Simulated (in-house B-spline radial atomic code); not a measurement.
# No³⁷⁺: symmetry-violating constants of one valence electron

Aim: for No³⁷⁺, one electron outside the core [Kr] 4d10 4f14 5s2 5p1/2^2, the dipole amplitudes that the weak charge of the nucleus induces, the enhancement of an electron EDM and the field-shift constants, at three levels.

The numbers are computed with an in-house B-spline radial atomic code, version 1 (Dirac-Hartree-Fock, RPA and Brueckner orbitals, sums over states, B-spline basis), except any that are marked as measured or tabulated.

### 1 The atom as given

| Quantity | Value |
| --- | --- |
| element | nobelium (Z = 102) |
| charge | +37 |
| closed core | [Kr] 4d10 4f14 5s2 5p1/2^2 |
| nucleus | mass number 259, rms radius 5.899 fm |
| note | closed in jj coupling only |

### 2 The run

Input settings, with the grid that the program derived:

```ini
basis_form = 2
Z = 102
core_configuration = [Kr] 4d10 4f14 5s2 5p-2
rms_radius = 5.8989240695087215
mass_number = 259
speed_of_light = 137.035999084
box_radius = 1.842
lmax = 6
intervals = 55
virtual_cutoff = 20808.0
```

Launch:

```sh
python run_mb.py task.json out
```

The settings stand in task.json.

From the run's result record (rounded, not every field):

```text
status: converged
levels_used [hartree]:
  6s1/2: [-34.43365, -34.48588]
  7s1/2: [-22.28619, -22.31572]
  8s1/2: [-10.24615, -10.27909]
  6p1/2: [-32.81054, -32.8593]
  7p1/2: [-21.20546, -21.23528]
  8p1/2: [-9.157091, -9.191448]
  5p3/2: [-49.18417, -49.27057]
  6p3/2: [-30.34037, -30.38152]
  7p3/2: [-19.27387, -19.30421]
  5d3/2: [-44.15181, -44.23483]
  6d3/2: [-27.77053, -27.81099]
  7d3/2: [-17.35012, -17.38393]
  5d5/2: [-42.98304, -43.10687]
  6d5/2: [-27.27477, -27.32016]
  7d5/2: [-16.88915, -16.92608]
lowest_core_excitation [hartree]: 5.2363
```

It took 33 s on 1 thread of Arm Neoverse V1, shared host; peak memory 0.25 GiB.

States that the finite box pushes up (7d3/2, 7d5/2, 7p1/2, 7p3/2, 8p1/2, 8s1/2) are left out of the tables; the next lower states can be squeezed a little too.

Valence levels (eV):

| state | DHF | Brueckner | shift |
| --- | --- | --- | --- |
| 6s1/2 | -936.987 | -938.409 | -1.42 |
| 7s1/2 | -606.438 | -607.242 | -0.804 |
| 6p1/2 | -892.820 | -894.147 | -1.33 |
| 5p3/2 | -1338.37 | -1340.72 | -2.35 |
| 6p3/2 | -825.604 | -826.723 | -1.12 |
| 5d3/2 | -1201.43 | -1203.69 | -2.26 |
| 6d3/2 | -755.675 | -756.775 | -1.10 |
| 5d5/2 | -1169.63 | -1173.00 | -3.37 |
| 6d5/2 | -742.184 | -743.420 | -1.24 |

### 3 Weak-charge mixing

From the result record:

```text
pnc:
  - ["7s1/2", "6s1/2", 0.082129, 0.079567, 0.07968]
  - ["5d3/2", "6s1/2", 0.33502, 0.33457, 0.3354]
  - ["7p1/2", "6p1/2", 0.05994, 0.056939, 0.057312]
  - ["5p3/2", "6p1/2", 0.19357, 0.19231, 0.1931]
  - ["8s1/2", "6s1/2", 0.055635, 0.052728, 0.052915]
```

Size of E1 per unit weak charge (10⁻¹¹ e bohr):

| pair of states | DHF | RPA | Brueckner + RPA |
| --- | --- | --- | --- |
| 7s1/2 – 6s1/2 | 0.08213 | 0.07957 | 0.07968 |
| 5d3/2 – 6s1/2 | 0.3350 | 0.3346 | 0.3354 |
| 5p3/2 – 6p1/2 | 0.1936 | 0.1923 | 0.1931 |

### 4 T-violating constants

In the record:

```text
edm:
  - ["6s1/2", 1216.5, 1181.2, 1185.0, -9.3459, -9.078, -9.1073]
  - ["7s1/2", 1790.0, 1799.2, 1805.5, -13.755, -13.83, -13.879]
  - ["6p1/2", -1278.4, -1246.0, -1250.1, 9.8217, 9.5765, 9.6078]
  - ["7p1/2", -1812.7, -1821.6, -1828.2, 13.93, 14.003, 14.053]
```

Enhancement factor of the electron EDM:

| state | DHF | RPA | Brueckner + RPA |
| --- | --- | --- | --- |
| 6s1/2 | 1216 | 1181 | 1185 |
| 7s1/2 | 1790 | 1799 | 1806 |
| 6p1/2 | -1278 | -1246 | -1250 |

### 5 Response to the nuclear radius

From the result record:

```text
field_shift [state, GHz/fm^2 (three levels)]:
  - ["6s1/2", 4713.7, 4638.0, 4669.0]
  - ["7s1/2", 3312.5, 3241.2, 3252.1]
  - ["6p1/2", 808.61, 539.15, 543.42]
  - ["7p1/2", 602.05, 400.59, 402.4]
  - ["5p3/2", 0.026563, -630.0, -632.14]
  - ["6p3/2", 0.012648, -214.43, -215.7]
  - ["5d3/2", 0.00038507, -530.62, -533.08]
  - ["6d3/2", 0.00019491, -205.48, -206.75]
  - ["5d5/2", -2.2032e-07, -490.14, -493.47]
  - ["6d5/2", -1.3708e-07, -198.31, -199.06]
```

Field-shift constants (GHz/fm²):

| state | DHF | RPA | Brueckner + RPA |
| --- | --- | --- | --- |
| 6s1/2 | 4714 | 4638 | 4669 |
| 7s1/2 | 3312 | 3241 | 3252 |
| 6p1/2 | 808.6 | 539.1 | 543.4 |
| 5p3/2 | 0.02656 | -630.0 | -632.1 |
| 6p3/2 | 0.01265 | -214.4 | -215.7 |
| 5d3/2 | 0.0003851 | -530.6 | -533.1 |
| 6d3/2 | 0.0001949 | -205.5 | -206.8 |
| 5d5/2 | -2.203e-07 | -490.1 | -493.5 |

### 6 Outcome

```
                               quantity                   value
E1 (7s1/2 – 6s1/2) per unit weak charge  0.07968 × 10⁻¹¹ e bohr
                 EDM enhancement, 6s1/2                    1185
 atomic EDM per C_SP and nucleon, 6s1/2     -9.107 × 10⁻²⁰ e cm
                     field shift, 6s1/2            4669 GHz/fm²
```

In words: For 7s1/2 – 6s1/2 core polarisation (RPA) moves the amplitude by -3.1 % and the Brueckner orbitals by a further +0.14 %. The EDM enhancement of 6s1/2 is 1185, so in that state the EDM exceeds the electron's own. It is not the lowest valence state computed (5p3/2). These effects come from s and p1/2 electrons at the nucleus and grow steeply with Z. 5p3/2 has no density at the nucleus, so its DHF field shift is near zero; the RPA value, -630 GHz/fm², comes from the core's response and has the opposite sign to that of the s states. Breit, QED, the neutron skin and higher orders are left out.
